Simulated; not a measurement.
# Si3B2: a trial structure relaxed

Aim: relax Si3B2 from this start, Ga3Ni2 type (P-3m1, No. 164), and see where it ends.

Program: an electronic-structure code. Level of theory: DFT PBE, scalar-relativistic, plane waves, PAW. These are calculated values, not measurements.

### 1 The structure to begin with

It takes space group P-3m1 (No. 164, trigonal). Conventional cell: a = 3.754 Å, b = 3.754 Å, c = 4.533 Å, α = 90.00°, β = 90.00°, γ = 120.00°. Around Si (site symmetry -3m) lie 6 B at 2.26 Å. Around Si (site symmetry 3m) lie 5 B at 2.21 to 2.42 Å and 3 Si at 2.45 Å. Around B (site symmetry 3m) lie 8 Si at 2.21 to 2.42 Å and 3 B at 2.50 Å.

Structure file:

```cif
data_structure
_symmetry_space_group_name_H-M 'P-3m1'
_symmetry_Int_Tables_number 164
_cell_length_a 3.7542
_cell_length_b 3.7542
_cell_length_c 4.5329
_cell_angle_alpha 90.000
_cell_angle_beta 90.000
_cell_angle_gamma 120.000
_cell_volume 55.33
loop_
_atom_site_label
_atom_site_type_symbol
_atom_site_symmetry_multiplicity
_atom_site_Wyckoff_symbol
_atom_site_fract_x
_atom_site_fract_y
_atom_site_fract_z
_atom_site_occupancy
Si1 Si 1 a 0.00000 0.00000 0.00000 1
Si2 Si 2 d 0.33333 0.66667 0.62500 1
B1 B 2 d 0.33333 0.66667 0.13800 1
```

### 2 A first look at the start

The input, input.yaml:

```yaml
crystal:
  lattice:
    - [3.7542451988, 0.0, 0.0]
    - [-1.8771225994, 3.2512717142, 0.0]
    - [0.0, 0.0, 4.5329048606]
  atoms:
    - { symbol: Si, position: [0.0, 0.0, 0.0] }
    - { symbol: Si, position: [0.3333333333, 0.6666666667, 0.625] }
    - { symbol: Si, position: [0.6666666667, 0.3333333333, 0.375] }
    - { symbol: B, position: [0.3333333333, 0.6666666667, 0.138] }
    - { symbol: B, position: [0.6666666667, 0.3333333333, 0.862] }
basis:
  ecutwfc: 420
kpoints:
  mp_grid: { grid: [6, 6, 4] }
hamiltonian:
  xc: pbe
scf:
  occupations: { method: gaussian, width: 0.1 }
  lower_state_search: "off"
output:
  forces: true
  stress: true
  eigenvalues: true
```

The run is started by

```console
$ dft run input.yaml --threads 1 --pin off --max-ram 2560MiB --backend cpu --events-out ev --progress --plain --runs-dir out
```

The log of the run, cut to the lines that bear on the results:

```text
Warning: RAYON_NUM_THREADS=1 ignored (pool sized by the plan → 1); use --threads N
[...]
Pseudopotentials: kind: paw
Pseudopotential: Si, paw, valence charge 4, recommended cutoff 420 eV (normal), Si.paw
Pseudopotential: B, paw, valence charge 3, recommended cutoff 420 eV (normal), B.paw
Functional definition: PBE
[...]
Crystal: 5 atoms, lattice volume = 55.329 Å³
Basis set: ecut = 420 eV, 1095 PW (Γ), exchange–correlation on 54×54×64 points (8 copies of the dense FFT grid, shifted against one another)
Bands: 14, of which v1, the nominal top of the filled ones, is band 9 counted from 1 (8 counted from 0)
Symmetry: 12 space group operations
Space group: P-3m1 (ITA 164), of the structure as read, at distance tolerance 3.8e-5 Å
k-points: 24 of 144
[...]
SCF iter   1: F=—  HF=-2214.296692 eV  |F-HF|=—  |Δ(HF+E_count)|=         —  Δρ=3.41e-3  dr2=5.54e-3  ethr=1.77e-3  ⟨swp⟩=5.8  Hψ=2134  notcnv=0
[...]
SCF iter   6: F=-2214.296812 eV  HF=-2214.296812 eV  |F-HF|=1.59e-8  |Δ(HF+E_count)|=   1.75e-8  Δρ=3.15e-6  dr2=1.90e-8  ethr=5.56e-10  ⟨swp⟩=6.2  Hψ=1452  notcnv=0
[...]
SCF converged after 6 iterations
Free energy (F): -2214.296812 eV
[...]
E sigma→0 (E₀):  -2214.289962 eV
Entropy (-TS):   -0.013699 eV (-2.740 meV/atom)
Fermi energy:    11.254035 eV
[...]
--- Forces (eV/Å), atoms counted from 1 ---
  atom   1  Si    -0.00000000    -0.00000000     0.00000000
  atom   2  Si     0.00000000    -0.00000000     0.92047707
  atom   3  Si     0.00000000     0.00000000    -0.92047707
  atom   4  B      0.00000000     0.00000000     1.31076409
  atom   5  B     -0.00000000    -0.00000000    -1.31076409
[...]
--- Stress (GPa, compression-positive) ---
        2.810135       0.000000      -0.000000
        0.000000       2.810135       0.000000
       -0.000000       0.000000       1.341254
  P = ⅓ Tr σ = 2.3205 GPa (23.205 kbar)
--- Band table (eV; the first three rows and the last of 24) ---
  k-point 0: bands = ["-4.2650", "2.1713", "2.5236", "7.0607", "7.0607", "8.5398", "8.5398", "8.7466", "11.4199", "12.9549", "13.3210", "13.3210", "13.6410", "13.6410"]
[...]
```

It took 1.2 s on 1 thread of Arm Neoverse V2, shared host; peak memory 0.29 GiB.

From the probe: pressure 2.3 GPa, largest force 1.31 eV/Å, gap on this mesh none (metal). With stress or forces this large, a rough relaxation on a coarse mesh goes ahead of the careful one.

### 3 A loose first relaxation

input.yaml: that of step 2 with these lines changed.

```diff
@@ -24 +24,6 @@
   eigenvalues: true
+relax:
+  adjacent_minimum: "off"
+  f_tol: 0.04
+  max_steps: 70
+  cell: { stress_tol: 0.4 }
```

The run is started by

```console
$ dft run input.yaml --threads 1 --pin off --max-ram 2560MiB --backend cpu --events-out ev --progress --plain --runs-dir out
```

The log of the run:

```text
Warning: RAYON_NUM_THREADS=1 ignored (pool sized by the plan → 1); use --threads N
Engine: dft, aarch64-unknown-linux-gnu
Pseudopotentials: kind: paw
Pseudopotential: Si, paw, valence charge 4, recommended cutoff 420 eV (normal), Si.paw
Pseudopotential: B, paw, valence charge 3, recommended cutoff 420 eV (normal), B.paw
Functional definition: PBE
  parameter kappa = 0.804
  parameter beta = 0.06672455060314922
  exchange = pbe_x(kappa = kappa, mu = beta*pi^2/3)
  correlation = pbe_c(beta = beta)
Crystal: 5 atoms, lattice volume = 55.329 Å³
Basis set: ecut = 420 eV, 1095 PW (Γ), exchange–correlation on 54×54×64 points (8 copies of the dense FFT grid, shifted against one another)
Bands: 14, of which v1, the nominal top of the filled ones, is band 9 counted from 1 (8 counted from 0)
Symmetry: 12 space group operations
Space group: P-3m1 (ITA 164), of the structure as read, at distance tolerance 3.8e-5 Å
k-points: 24 of 144
Non-local potential: Si, projectors of the file, l = 0: 2, l = 1: 2, l = 2: 2
Non-local potential: B, projectors of the file, l = 0: 2, l = 1: 2, l = 2: 1
PAW form: soft (Blöchl's): semilocal exchange-correlation on the pseudo side does not see the compensation charge
PAW one-centre angular grid: Si, 110 points (default); XC on 64 Gauss nodes
PAW one-centre angular grid: B, 110 points (default); XC on 64 Gauss nodes
Initial density: superposition of atomic densities (neutral atoms: chi_scale 0, normalization atom), corrected by the library's trained network
Initial wavefunctions: pseudopotential atomic-orbital guess
Functional: x = pbe(κ = 0.804, μ = 0.2195149727645171), c = pbe(β = 0.06672455060314922)
SCF iter   1: F=—  HF=-2214.296692 eV  |F-HF|=—  |Δ(HF+E_count)|=         —  Δρ=3.41e-3  dr2=5.54e-3  ethr=1.77e-3  ⟨swp⟩=5.8  Hψ=2134  notcnv=0
preconditioner: auto → none  [metal: Δε(μ)=0.076 eV  Ē_g=8.895 eV  σ=0.100 eV  W_gap=0.37  n_scr=8 (ndim 8)  ℏωp=21.2 eV  f_vac=0.000  D(μ)=2.65/eV (n_scr^D=22)  sad-step TF]
SCF iter   2: F=—  HF=-2214.296896 eV  |F-HF|=—  |Δ(HF+E_count)|=   2.04e-4  Δρ=2.08e-3  dr2=2.05e-3  ethr=3.08e-5  ⟨swp⟩=1.7  Hψ=600  notcnv=0
SCF iter   3: F=—  HF=-2214.296845 eV  |F-HF|=—  |Δ(HF+E_count)|=   5.12e-5  Δρ=1.60e-4  dr2=1.76e-5  ethr=1.14e-5  ⟨swp⟩=2.6  Hψ=535  notcnv=0
SCF iter   4: F=—  HF=-2214.296812 eV  |F-HF|=—  |Δ(HF+E_count)|=   3.29e-5  Δρ=5.00e-5  dr2=8.32e-7  ethr=9.78e-8  ⟨swp⟩=2.5  Hψ=533  notcnv=0
SCF iter   5: F=—  HF=-2214.296812 eV  |F-HF|=—  |Δ(HF+E_count)|=   2.38e-7  Δρ=9.35e-6  dr2=1.14e-7  ethr=4.62e-9  ⟨swp⟩=2.3  Hψ=508  notcnv=0
SCF iter   6: F=-2214.296812 eV  HF=-2214.296812 eV  |F-HF|=1.60e-8  |Δ(HF+E_count)|=   1.77e-8  Δρ=3.15e-6  dr2=1.91e-8  ethr=5.56e-10  ⟨swp⟩=6.2  Hψ=1452  notcnv=0
SCF 1 converged in 6 iterations: F = -2214.296812 eV  dr2 = 1.91e-8
relax step   1: F+E_penalty+E_count = -2214.29681187 eV  Δ(F+E_penalty+E_count) = +0.000e0 eV  max|allowed force component| = 1.311e0 eV/Å  Δτ_max = 0.0000 Å  P = +2.321 GPa  Ω = 55.329 Å³  (6 SCF iters, dr2 threshold 1.00e-7 eV, accepted)
Crystal: 5 atoms, lattice volume = 55.550 Å³
Initial density: handed on by an earlier stage of this run
Initial wavefunctions: those handed on with the density
iter 1 solved again at ethr=1.92e-4 eV; its pass at ethr=3.10e-3 eV (dr2=3.46e-2 eV) is discarded
SCF iter   1: F=—  HF=-2214.725697 eV  |F-HF|=—  |Δ(HF+E_count)|=         —  Δρ=8.06e-3  dr2=3.50e-2  ethr=1.92e-4  ⟨swp⟩=1.0  Hψ=2459  notcnv=0
preconditioner: auto → none  [insulator: Δε(μ)=0.112 eV  Ē_g=8.957 eV  σ=0.100 eV  W_gap=0.55  n_scr=8 (ndim 8)  ℏωp=21.1 eV  f_vac=0.000  D(μ)=1.45/eV (n_scr^D=8)  ε∞_Penn≈6.6]
SCF iter   2: F=—  HF=-2214.718550 eV  |F-HF|=—  |Δ(HF+E_count)|=   7.15e-3  Δρ=3.48e-3  dr2=7.05e-3  ethr=1.92e-4  ⟨swp⟩=2.2  Hψ=519  notcnv=0
SCF iter   3: F=—  HF=-2214.717895 eV  |F-HF|=—  |Δ(HF+E_count)|=   6.55e-4  Δρ=1.90e-3  dr2=2.91e-3  ethr=3.91e-5  ⟨swp⟩=2.0  Hψ=501  notcnv=0
SCF iter   4: F=—  HF=-2214.717342 eV  |F-HF|=—  |Δ(HF+E_count)|=   5.54e-4  Δρ=5.58e-4  dr2=1.05e-4  ethr=1.62e-5  ⟨swp⟩=2.1  Hψ=471  notcnv=0
SCF iter   5: F=—  HF=-2214.717349 eV  |F-HF|=—  |Δ(HF+E_count)|=   7.30e-6  Δρ=1.05e-4  dr2=3.59e-6  ethr=5.82e-7  ⟨swp⟩=2.2  Hψ=525  notcnv=0
SCF iter   6: F=-2214.717349 eV  HF=-2214.717349 eV  |F-HF|=1.28e-8  |Δ(HF+E_count)|=   2.38e-7  Δρ=2.03e-5  dr2=1.33e-7  ethr=2.78e-9  ⟨swp⟩=6.0  Hψ=1651  notcnv=0
SCF 2 converged in 6 iterations: F = -2214.717349 eV  dr2 = 1.33e-7
relax step   2: F+E_penalty+E_count = -2214.71734861 eV  Δ(F+E_penalty+E_count) = -4.205e-1 eV  max|allowed force component| = 1.702e0 eV/Å  Δτ_max = 0.0923 Å  P = -0.767 GPa  Ω = 55.550 Å³  energy of the carried Pulay correction = -1.323e-4 eV  (6 SCF iters, dr2 threshold 5.00e-7 eV, accepted)
Crystal: 5 atoms, lattice volume = 55.659 Å³
iter 1 solved again at ethr=9.03e-4 eV; its pass at ethr=3.10e-3 eV (dr2=1.63e-1 eV) is discarded
SCF iter   1: F=—  HF=-2215.708742 eV  |F-HF|=—  |Δ(HF+E_count)|=         —  Δρ=1.63e-2  dr2=1.63e-1  ethr=9.03e-4  ⟨swp⟩=1.0  Hψ=2686  notcnv=0
preconditioner: auto → none  [metal: Δε(μ)=0.043 eV  Ē_g=9.174 eV  σ=0.100 eV  W_gap=0.24  n_scr=8 (ndim 8)  ℏωp=21.1 eV  f_vac=0.000  D(μ)=1.44/eV (n_scr^D=8)]
SCF iter   2: F=—  HF=-2215.670812 eV  |F-HF|=—  |Δ(HF+E_count)|=   3.79e-2  Δρ=5.86e-3  dr2=1.86e-2  ethr=9.03e-4  ⟨swp⟩=2.4  Hψ=636  notcnv=0
SCF iter   3: F=—  HF=-2215.668080 eV  |F-HF|=—  |Δ(HF+E_count)|=   2.73e-3  Δρ=3.05e-3  dr2=4.06e-3  ethr=1.04e-4  ⟨swp⟩=2.2  Hψ=512  notcnv=0
SCF iter   4: F=—  HF=-2215.667967 eV  |F-HF|=—  |Δ(HF+E_count)|=   1.13e-4  Δρ=1.31e-3  dr2=1.33e-3  ethr=2.26e-5  ⟨swp⟩=2.0  Hψ=488  notcnv=0
SCF iter   5: F=—  HF=-2215.667708 eV  |F-HF|=—  |Δ(HF+E_count)|=   2.59e-4  Δρ=3.25e-4  dr2=2.52e-5  ethr=7.40e-6  ⟨swp⟩=2.3  Hψ=515  notcnv=0
SCF iter   6: F=—  HF=-2215.667732 eV  |F-HF|=—  |Δ(HF+E_count)|=   2.45e-5  Δρ=6.09e-5  dr2=8.86e-7  ethr=1.40e-7  ⟨swp⟩=1.3  Hψ=350  notcnv=0
SCF iter   7: F=-2215.667733 eV  HF=-2215.667733 eV  |F-HF|=5.46e-9  |Δ(HF+E_count)|=   2.60e-7  Δρ=6.78e-6  dr2=1.01e-8  ethr=2.78e-9  ⟨swp⟩=5.7  Hψ=1680  notcnv=0
SCF 3 converged in 7 iterations: F = -2215.667733 eV  dr2 = 1.01e-8
relax step   3: F+E_penalty+E_count = -2215.66773269 eV  Δ(F+E_penalty+E_count) = -9.504e-1 eV  max|allowed force component| = 1.243e0 eV/Å  Δτ_max = 0.1950 Å  P = -3.155 GPa  Ω = 55.659 Å³  energy of the carried Pulay correction = -1.974e-4 eV  (7 SCF iters, dr2 threshold 5.00e-7 eV, accepted)
[... from here on, the SCF cycles and remarks between the steps are left out ...]
relax step   4: F+E_penalty+E_count = -2216.01702567 eV  Δ(F+E_penalty+E_count) = -3.493e-1 eV  max|allowed force component| = 5.826e-1 eV/Å  Δτ_max = 0.1949 Å  P = +8.398 GPa  Ω = 52.842 Å³  energy of the carried Pulay correction = +1.526e-3 eV  (6 SCF iters, dr2 threshold 5.00e-7 eV, accepted)
relax step   5: F+E_penalty+E_count = -2216.17789705 eV  Δ(F+E_penalty+E_count) = -1.609e-1 eV  max|allowed force component| = 4.151e-1 eV/Å  Δτ_max = 0.0482 Å  P = -1.348 GPa  Ω = 56.322 Å³  energy of the carried Pulay correction = -5.899e-4 eV  (6 SCF iters, dr2 threshold 5.00e-7 eV, accepted)
relax step   6: F+E_penalty+E_count = -2216.35481841 eV  Δ(F+E_penalty+E_count) = -1.769e-1 eV  max|allowed force component| = 2.679e-1 eV/Å  Δτ_max = 0.0622 Å  P = -2.400 GPa  Ω = 57.655 Å³  energy of the carried Pulay correction = -1.366e-3 eV  (6 SCF iters, dr2 threshold 5.00e-7 eV, accepted)
relax step   7: F+E_penalty+E_count = -2216.58282724 eV  Δ(F+E_penalty+E_count) = -2.280e-1 eV  max|allowed force component| = 2.474e-1 eV/Å  Δτ_max = 0.0787 Å  P = -0.610 GPa  Ω = 57.620 Å³  energy of the carried Pulay correction = -1.346e-3 eV  (6 SCF iters, dr2 threshold 5.00e-7 eV, accepted)
relax step   8: F+E_penalty+E_count = -2216.72074890 eV  Δ(F+E_penalty+E_count) = -1.379e-1 eV  max|allowed force component| = 3.488e-1 eV/Å  Δτ_max = 0.0488 Å  P = +1.410 GPa  Ω = 57.281 Å³  energy of the carried Pulay correction = -1.150e-3 eV  (6 SCF iters, dr2 threshold 5.00e-7 eV, accepted)
relax step   9: F+E_penalty+E_count = -2216.72319369 eV  Δ(F+E_penalty+E_count) = -2.445e-3 eV  max|allowed force component| = 3.762e-1 eV/Å  Δτ_max = 0.0437 Å  P = -0.252 GPa  Ω = 58.972 Å³  energy of the carried Pulay correction = -2.115e-3 eV  (6 SCF iters, dr2 threshold 5.00e-7 eV, accepted)
relax step  10: F+E_penalty+E_count = -2216.74359847 eV  Δ(F+E_penalty+E_count) = -2.040e-2 eV  max|allowed force component| = 2.436e-2 eV/Å  Δτ_max = 0.0446 Å  P = +0.669 GPa  Ω = 57.989 Å³  energy of the carried Pulay correction = -1.557e-3 eV  (6 SCF iters, dr2 threshold 5.00e-7 eV, accepted)
relax step  11: F+E_penalty+E_count = -2216.74546579 eV  Δ(F+E_penalty+E_count) = -1.867e-3 eV  max|allowed force component| = 2.497e-2 eV/Å  Δτ_max = 0.0006 Å  P = -0.227 GPa  Ω = 58.255 Å³  energy of the carried Pulay correction = -1.709e-3 eV  (6 SCF iters, dr2 threshold 5.00e-7 eV, accepted)
relax step  12: F+E_penalty+E_count = -2216.78157155 eV  Δ(F+E_penalty+E_count) = -3.611e-2 eV  max|allowed force component| = 4.015e-2 eV/Å  Δτ_max = 0.0000 Å  P = +0.200 GPa  Ω = 58.255 Å³  stress off target by 9.29e-1 GPa  SCF on the basis re-selected at this cell (its energy is not comparable with the rows above)  (6 SCF iters)
relax step  13: F+E_penalty+E_count = -2216.78303915 eV  Δ(F+E_penalty+E_count) = -1.468e-3 eV  max|allowed force component| = 5.808e-3 eV/Å  Δτ_max = 0.0070 Å  P = +0.062 GPa  Ω = 58.509 Å³  energy of the carried Pulay correction = -1.498e-4 eV  (6 SCF iters, dr2 threshold 5.00e-7 eV, accepted)
iter 1 solved again at ethr=2.14e-7 eV; its pass at ethr=3.10e-3 eV (dr2=3.86e-5 eV) is discarded
SCF iter   1: F=—  HF=-2216.783189 eV  |F-HF|=—  |Δ(HF+E_count)|=         —  Δρ=1.25e-5  dr2=1.00e-8  ethr=2.14e-7  ⟨swp⟩=3.0  Hψ=3118  notcnv=0
eigensolver tolerance schedule: the retry pair's looser diagonalisation over-reported the residual by 3854.74 of it (diagonalisation noise at 0.36 of the residual, at the tolerance the schedule requests for it); recorded, not acted on — ethr = c·dr2/N_el stays at c = 1.0e-1
preconditioner: auto → none  [metal: Δε(μ)=0.119 eV  Ē_g=9.098 eV  σ=0.100 eV  W_gap=0.49  n_scr=8 (ndim 8)  ℏωp=20.6 eV  f_vac=0.000  D(μ)=0.72/eV (n_scr^D=2)]
SCF iter   2: F=—  HF=-2216.783194 eV  |F-HF|=—  |Δ(HF+E_count)|=   4.84e-6  Δρ=6.50e-6  dr2=3.24e-9  ethr=5.56e-11  ⟨swp⟩=2.4  Hψ=588  notcnv=0
iter 3 did not close the SCF: its close was put off for the readings that it lacked (scf_convergence_deferred on its scf_iter line)
SCF iter   3: F=-2216.783194 eV  HF=-2216.783194 eV  |F-HF|=2.40e-9  |Δ(HF+E_count)|=   2.18e-8  Δρ=2.29e-6  dr2=8.96e-10  ethr=1.80e-11  ⟨swp⟩=2.3  Hψ=506  notcnv=0
iter 4 did not close the SCF: its close was put off for the readings that it lacked (scf_convergence_deferred on its scf_iter line)
SCF iter   4: F=-2216.783194 eV  HF=-2216.783194 eV  |F-HF|=3.09e-11  |Δ(HF+E_count)|=   2.86e-9  Δρ=2.99e-7  dr2=7.22e-11  ethr=4.98e-12  ⟨swp⟩=2.3  Hψ=505  notcnv=0
iter 5 did not close the SCF: its close was put off for the readings that it lacked (scf_convergence_deferred on its scf_iter line)
SCF iter   5: F=-2216.783194 eV  HF=-2216.783194 eV  |F-HF|=9.09e-13  |Δ(HF+E_count)|=  6.37e-12  Δρ=9.48e-8  dr2=3.78e-12  ethr=1.00e-12  ⟨swp⟩=1.8  Hψ=430  notcnv=0
SCF iter   6: F=-2216.783194 eV  HF=-2216.783194 eV  |F-HF|=0.00e0  |Δ(HF+E_count)|=  4.55e-13  Δρ=2.61e-8  dr2=2.07e-13  ethr=1.00e-12  ⟨swp⟩=1.0  Hψ=768  notcnv=0
SCF 14 converged in 6 iterations: F = -2216.783194 eV  dr2 = 2.07e-13
relax step  14: F+E_penalty+E_count = -2216.78319431 eV  Δ(F+E_penalty+E_count) = -1.552e-4 eV  max|allowed force component| = 5.796e-3 eV/Å  Δτ_max = 0.0000 Å  P = +0.062 GPa  Ω = 58.509 Å³  stress off target by 1.58e-1 GPa  SCF on the basis re-selected at this cell (its energy is not comparable with the rows above)  (6 SCF iters)
basis re-selected at this cell: Δ(F+E_penalty+E_count) = -1.552e-4 eV, ΔP = +0.000 GPa vs the last step (what re-selecting the basis moved, of the pressure what is left beyond the Pulay correction that the steps carried, after the strain that the cell walked since its last selection, with what the two solves' SCF thresholds leave and, on support functions, any second-order correction that the steps lacked; it is no measure of the basis error at this ecutwfc). This SCF's stress stands 1.58e-1 GPa from its target on what of the cell is left free (relax.cell.stress_tol is 4.00e-1 GPa) and its largest allowed force component is 5.80e-3 eV/Å (relax.f_tol is 4.00e-2 eV/Å): within both
SCF converged after 6 iterations
Free energy (F): -2216.783194 eV
Harris-Foulkes:  -2216.783194 eV  (|F-HF|=0.00e0)
Internal energy: -2216.779572 eV  (E = F + TS)
E sigma→0 (E₀):  -2216.781383 eV
Entropy (-TS):   -0.003622 eV (-0.724 meV/atom)
Fermi energy:    10.561573 eV
--- Per-component energies (eV) ---
  E_band       = 76.872314
  E_kinetic    = 221.201444
  E_local      = -48.984505  (includes V_loc(G=0)·N_el)
  E_nonlocal   = 99.304407
  E_hartree    = 18.402826
  E_xc         = -232.498461
  E_vxc        = -220.109774  (∫ρ·V_xc dr)
  E_paw        = -1693.965363  (= ΣΔE_a)
  E_vpaw       = -11.344926  (= ΣTr[D̂ρ^β])
  E_aug_tail   = 0.000015  (compensation charges beyond the density's cutoff)
  E_ewald      = -580.239936
  E_smearing   = -0.003622  (= −TS)
  E_closure    = 0.000000  (closes the sum)
  Σ components = -2216.783194   (vs F -2216.783194, Δ=0.00e0)
--- Forces (eV/Å), atoms counted from 1 ---
  atom   1  Si     0.00000000    -0.00000000     0.00000000
  atom   2  Si    -0.00000000    -0.00000000    -0.00579591
  atom   3  Si     0.00000000     0.00000000     0.00579591
  atom   4  B     -0.00000000    -0.00000000    -0.00093902
  atom   5  B      0.00000000     0.00000000     0.00093902
  max |Σ_I F_I| component: 1.85e-17 eV/Å
--- Stress (GPa, compression-positive) ---
        0.014083      -0.000000      -0.000000
       -0.000000       0.014083      -0.000000
       -0.000000      -0.000000       0.158078
  P = ⅓ Tr σ = 0.0621 GPa (0.621 kbar)
--- Band table (eV; the first three rows and the last of 24) ---
  k-point 0: bands = ["-4.5539", "-0.5651", "0.3923", "7.7451", "7.7451", "9.5644", "9.5644", "9.8608", "11.5512", "11.5512", "12.4246", "12.7501", "14.4119", "14.4119"]
  k-point 1: bands = ["-4.3075", "-1.9835", "2.3233", "7.8721", "7.8721", "8.1351", "9.4568", "9.4568", "11.4347", "11.4347", "11.5466", "13.4673", "13.4673", "13.9265"]
  k-point 2: bands = ["-3.8359", "-2.9721", "4.7815", "5.4535", "8.0372", "8.0372", "9.2759", "9.2759", "11.4698", "11.4698", "11.5027", "12.7826", "12.7826", "13.9204"]
  k-point 23: bands = ["0.3196", "0.3196", "1.8412", "1.9622", "1.9622", "2.8924", "8.4131", "8.4131", "10.6728", "11.1790", "11.1790", "11.5360", "15.5747", "16.4613"]
--- Relaxed structure (12 steps of the walk, 12 accepted, 2 SCFs on fresh bases) ---
  F+E_penalty+E_count = -2216.78319431 eV   max|allowed force component| = 5.796e-3 eV/Å   (the final SCF, on the basis selected at the relaxed cell)
  cell:  # Å, volume = 58.5092 Å³
    - [3.4747017699296414, 1.2644646688564218e-32, 1.5179900985020819e-33]
    - [-1.7373508849648207, 3.0091800033338214, -3.0995208773160086e-32]
    - [1.8328330547079132e-33, -4.2155160258282006e-32, 5.595750801440767]
  atoms:
    - { symbol: Si, position: [-1.6376946397117285e-35, 1.7672134185721435e-34, -7.653915223568975e-20] }
    - { symbol: Si, position: [0.33333333333333337, 0.6666666666666667, 0.6552939030182435] }
    - { symbol: Si, position: [0.6666666666666667, 0.33333333333333337, 0.3447060969817565] }
    - { symbol: B, position: [0.33333333333333337, 0.6666666666666667, 0.25739564649120705] }
    - { symbol: B, position: [0.6666666666666667, 0.33333333333333337, 0.742604353508793] }
```

It took 19 s on 1 thread of Arm Neoverse V2, shared host; peak memory 0.31 GiB.

Step by step:

| step | E - E(step 1) (eV/cell) | largest force component (eV/Å) | pressure (GPa) | volume (Å³) |
| --- | --- | --- | --- | --- |
| 1 | 0.0000 | 1.3108 | 2.32 | 55.33 |
| 2 | -0.4205 | 1.7023 | -0.77 | 55.55 |
| 3 | -1.3709 | 1.2432 | -3.16 | 55.66 |
| 4 | -1.7202 | 0.5826 | 8.40 | 52.84 |
| 5 | -1.8811 | 0.4151 | -1.35 | 56.32 |
| 6 | -2.0580 | 0.2679 | -2.40 | 57.66 |
| 7 | -2.2860 | 0.2474 | -0.61 | 57.62 |
| 8 | -2.4239 | 0.3488 | 1.41 | 57.28 |
| 9 | -2.4264 | 0.3762 | -0.25 | 58.97 |
| 10 | -2.4468 | 0.0244 | 0.67 | 57.99 |
| 11 | -2.4487 | 0.0250 | -0.23 | 58.26 |
| 12 | -2.4848 | 0.0401 | 0.20 | 58.26 |
| 13 | -2.4862 | 0.0058 | 0.06 | 58.51 |
| 14 | -2.4864 | 0.0058 | 0.06 | 58.51 |

Step 1 is the start. Steps 12, 14 each repeat the geometry before them on a plane-wave basis chosen anew, so the energy can jump there without any move.

|  | before | after | change |
| --- | --- | --- | --- |
| a (Å) | 3.754 | 3.475 | -7.4 % |
| b (Å) | 3.754 | 3.475 | -7.4 % |
| c (Å) | 4.533 | 5.596 | +23.4 % |
| volume (Å³/atom) | 11.07 | 11.70 | +5.7 % |
| shortest distance (Å) | 2.208 | 2.065 | -6.5 % |
| space group (0.01 Å) | P-3m1 | P-3m1 | same |

Forces and stress were held to the start's 12 operations: a distortion of lower symmetry was not tested.

[end of part 1 of 2]
